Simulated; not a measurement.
# CuGe2: the cost of one run

Method: DFT r2SCAN, scalar-relativistic, plane waves, PAW.

1 further run of the same task is left out (set aside as unsound or not needed).

## Step 1: The system as given

The structure is tetragonal, space group I4_1/amd (No. 141). Conventional cell: a = 4.796 Å, b = 4.796 Å, c = 14.718 Å, α = 90.00°, β = 90.00°, γ = 90.00°. Ba (site symmetry -4m2) is surrounded by 12 Ge at 3.43 to 3.60 Å. Around Ge (site symmetry 2mm) lie 3 Ge at 2.44 to 2.70 Å.

Structure file:

```cif
data_structure
_symmetry_space_group_name_H-M 'P 1'
_symmetry_Int_Tables_number 1
_cell_length_a 8.1028
_cell_length_b 8.1028
_cell_length_c 8.1028
_cell_angle_alpha 145.572
_cell_angle_beta 145.572
_cell_angle_gamma 49.482
_cell_volume 169.26
loop_
_atom_site_label
_atom_site_type_symbol
_atom_site_fract_x
_atom_site_fract_y
_atom_site_fract_z
_atom_site_occupancy
Ba1 Ba 0.00000 0.00000 0.00000 1
Ba2 Ba 0.75000 0.25000 0.50000 1
Ge1 Ge 0.41698 0.41698 0.00000 1
Ge2 Ge 0.16698 0.66698 0.50000 1
Ge3 Ge 0.33302 0.83302 0.50000 1
Ge4 Ge 0.58302 0.58302 0.00000 1
```

This cell was relaxed beforehand with the same method: volume 28.21 Å³/atom, gap on the mesh none (metal).

## Step 2: Swap Ba → Cu

The start of CuGe2: fractional positions of relaxed BaGe2, cell scaled by 0.873, a guess from tabulated radii.

## Step 3: Quick check of gap, pressure and forces (CuGe2)

Input file input.yaml:

```yaml
crystal:
  lattice:
    - [-2.0924897456, 2.0924897456, 6.4216745879]
    - [2.0924897456, -2.0924897456, 6.4216745879]
    - [2.0924897456, 2.0924897456, -6.4216745879]
  atoms:
    - { symbol: Cu, position: [0.0, 0.0, 0.0] }
    - { symbol: Cu, position: [0.75, 0.25, 0.5] }
    - { symbol: Ge, position: [0.4169753348, 0.4169753348, 0.0] }
    - { symbol: Ge, position: [0.1669753348, 0.6669753348, 0.5] }
    - { symbol: Ge, position: [0.3330246652, 0.8330246652, 0.5] }
    - { symbol: Ge, position: [0.5830246652, 0.5830246652, 0.0] }
basis:
  ecutwfc: 500
kpoints:
  mp_grid: { grid: [6, 6, 6] }
hamiltonian:
  xc: r2scan
scf:
  occupations: { method: gaussian, width: 0.1 }
output:
  forces: true
  stress: true
  eigenvalues: true
```

Started as:

```bash
dft run input.yaml --threads 1 --pin off --max-ram 2560MiB --backend cpu --events-out ev --progress --plain --runs-dir out
```

What time and memory should one allow on 1 thread of Intel Xeon Platinum 8259CL at 2.50GHz (Skylake/Cascade Lake), shared host?

About 24 s, with a peak of 0.77 GiB.
